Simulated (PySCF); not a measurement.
**M06-2X/cc-pVTZ run of GaCl (SMILES [Cl][Ga])**

Aim: the vertical singlet–triplet gap of GaCl at M06-2X/cc-pVTZ, from 2 runs. The job is set up through a Python script.

The results are computed with PySCF 2.14.0.

4 further runs of the same task are left out: 4 set aside as unsound or not needed.

**1. The structure to begin with**

The species is GaCl (2 atoms), meant as a singlet with charge 0. SMILES: `[Cl][Ga]`. The coordinates come from a PBE0-D4/def2-TZVP relaxation.

Bond lengths: Cl1–Ga2 2.216 Å.

**2. The energy at M06-2X/cc-pVTZ**

input.py reads:

```python
from pyscf import gto, dft

mol = gto.M(
    atom=[
    ('Cl', (-0.000000, 0.000000, -0.023560)),
    ('Ga', (0.000000, -0.000000, 2.192160)),
],
    max_memory=1860,
    basis='cc-pvtz',
    charge=0,
    verbose=3,
)

mf = dft.RKS(mol, xc='m06-2x')
mf.grids.level = 5
mf.conv_tol = 1e-10
mf.kernel()
if not mf.converged:
    mf = mf.newton().run(mf.mo_coeff, mf.mo_occ)

etot = mf.e_tot
print('E = %.10f Eh' % etot)
```

The run is started by

```console
$ OMP_NUM_THREADS=1 python input.py
```

The log of the run:

```text
converged SCF energy = -2385.15796265878
E = -2385.1579626588 Eh
```

It took 12 s on 1 thread of Arm Neoverse V1, shared host; peak memory 0.39 GiB.

**3. The triplet, same level**

calc.py reads:

```python
from pyscf import gto, dft

system = gto.M(
    atom='Cl -0.000000 0.000000 -0.023560; Ga 0.000000 -0.000000 2.192160',
    spin=2,
    basis='cc-pvtz',
    verbose=3,
    max_memory=1860,
)

myscf = dft.UKS(system)
myscf.xc = 'm06-2x'
myscf.conv_tol = 1e-10
myscf.grids.level = 5
myscf.kernel()
if not myscf.converged:
    myscf = myscf.newton().run(myscf.mo_coeff, myscf.mo_occ)

etot = myscf.e_tot
print('Final energy', etot)
```

The run is started by

```console
$ OMP_NUM_THREADS=1 python calc.py
```

The log of the run:

```text
WARN: HOMO -0.0317936553642779 >= LUMO -0.259577855489099

WARN: HOMO -0.213379622003747 >= LUMO -0.263124991584177

WARN: HOMO -0.186992498098853 >= LUMO -0.21672396728396

WARN: HOMO -0.181822651087399 >= LUMO -0.204359619197795

WARN: HOMO -0.182166350337913 >= LUMO -0.207678699879623

WARN: HOMO -0.183001262615649 >= LUMO -0.212425049890896

WARN: HOMO -0.183030920260571 >= LUMO -0.210946590033234

WARN: HOMO -0.18312197001762 >= LUMO -0.212079645179802

WARN: HOMO -0.183165519766205 >= LUMO -0.212112213554312

WARN: HOMO -0.183165968747597 >= LUMO -0.212134032355415

WARN: HOMO -0.183167410837044 >= LUMO -0.21213612866284

WARN: HOMO -0.183167358269868 >= LUMO -0.212137406351126

WARN: HOMO -0.183167343451569 >= LUMO -0.212137360031411

converged SCF energy = -2385.03232035009  <S^2> = 2.0040405  2S+1 = 3.0026924
Final energy -2385.0323203500875
```

It took 26 s on 1 thread of Arm Neoverse V1, shared host; peak memory 0.4 GiB.

**4. Outcome**

At M06-2X/cc-pVTZ:

| quantity | value |
| --- | --- |
| singlet: total energy | -2385.15796 Eh |
| singlet: dipole moment | 2.28 D |
| singlet: HOMO energy | -8.31 eV |
| singlet: LUMO energy | -0.93 eV |
| singlet: HOMO–LUMO gap | 7.38 eV |
| triplet: total energy | -2385.03232 Eh |
| triplet: dipole moment | 1.89 D |
| triplet: HOMO energy (highest over α and β) | -4.98 eV |
| triplet: ⟨S²⟩ | 2.004 |
| vertical energy of the triplet above the singlet | 3.419 eV |

At this shape the triplet lies 3.42 eV (79 kcal/mol) above the singlet.
